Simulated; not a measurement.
This script for vertical spin-state energies of C₂H₅BF₂, SMILES FCBCF with the program's Python interface holds a mistake.

`c2h5bf2.py`
```python
import dft as az

XC = "cam_b3lyp"


def main() -> None:
    geometry_ang = [
        ("F", (-0.3826, -2.2907, -0.6136)),
        ("C", (0.4732, -1.273, -0.2622)),
        ("B", (-0.3043, -0.1285, 0.54)),
        ("C", (-0.2045, 1.3818, 0.0303)),
        ("F", (-0.8932, 1.4248, -1.219)),
        ("H", (1.2645, -1.7047, 0.3756)),
        ("H", (0.9719, -0.8438, -1.1699)),
        ("H", (-0.7802, -0.3844, 1.5588)),
        ("H", (-0.8284, 2.0273, 0.7942)),
        ("H", (0.7668, 1.74, -0.0312)),
    ]
    c2h5bf2 = az.Crystal.molecule()
    for symbol, xyz in geometry_ang:
        c2h5bf2 = c2h5bf2.atom(symbol, xyz)

    base = c2h5bf2.calculation().functional(XC)
    found = {}
    for unpaired in [0, 2]:
        r = base.spin("collinear", total=unpaired).run(threads=1, pin="off").report
        s = unpaired / 2
        found[unpaired] = r["free_energy_ev"]
        print(f"2S+1 = {unpaired + 1}: E = {found[unpaired]:.5f} eV, <S^2> = {abs(r['mean_field']['state']['spin_squared']):.3f} (pure state {s * (s + 1):.2f})")
    lowest = min(found, key=found.get)
    for unpaired, e in found.items():
        print(f"multiplicity {unpaired + 1}: {96.485332 * (e - found[lowest]):.1f} kJ/mol above the lowest")


if __name__ == "__main__":
    main()
```

```console
$ python c2h5bf2.py
Traceback (most recent call last):
  File "c2h5bf2.py", line 36, in <module>
    main()
    ~~~~^^
  File "c2h5bf2.py", line 26, in main
    r = base.spin("collinear", total=unpaired).run(threads=1, pin="off").report
        ~~~~~~~~~~~~~~~~~~~~~~~~~~~~~~~~~~~~~~~~~~^^^^^^^^^^^^^^^^^^^^^^
  ...
dft.RefusalError: crystal.periodic: [false, false, false] — plane waves serve no molecule in free space; run it in a periodic box (the manual's SCF settings, § Molecules in a box). Leave crystal.periodic out and type crystal.lattice, kpoints, scf.occupations.method, an open shell's moments and, for an ion, output.charged_corrections. Or set basis.gaussian
```
(Library frames cut from the traceback.)

What is wrong, and how is it mended?

The fault: no basis is stated. Mended:

```diff
--- before
+++ after
@@ -2,2 +2,3 @@
 
+BASIS = "def2-TZVP"
 XC = "cam_b3lyp"
@@ -22,3 +23,3 @@
 
-    base = c2h5bf2.calculation().functional(XC)
+    base = c2h5bf2.calculation().basis(gaussian=BASIS).functional(XC)
     found = {}
```

After the fix:

`python c2h5bf2.py` gives:
```text
2S+1 = 1: E = -8264.63326 eV, <S^2> = 0.000 (pure state 0.00)
2S+1 = 3: E = -8260.29816 eV, <S^2> = 2.006 (pure state 2.00)
multiplicity 1: 0.0 kJ/mol above the lowest
multiplicity 3: 418.3 kJ/mol above the lowest
```

Reading the output:
- Total energies depend on the basis set; only differences at equal settings carry meaning.
- The geometry is a force-field or estimated start, not a minimum of this method, and the basis set is short of its limit. All parts are taken at fixed geometry, without zero-point energy.
- Timing: 45 s on 1 thread of Intel(R) Xeon(R) Platinum 8259CL CPU @ 2.50GHz (Skylake/Cascade Lake), on a shared host, peak memory 0.74 GiB.
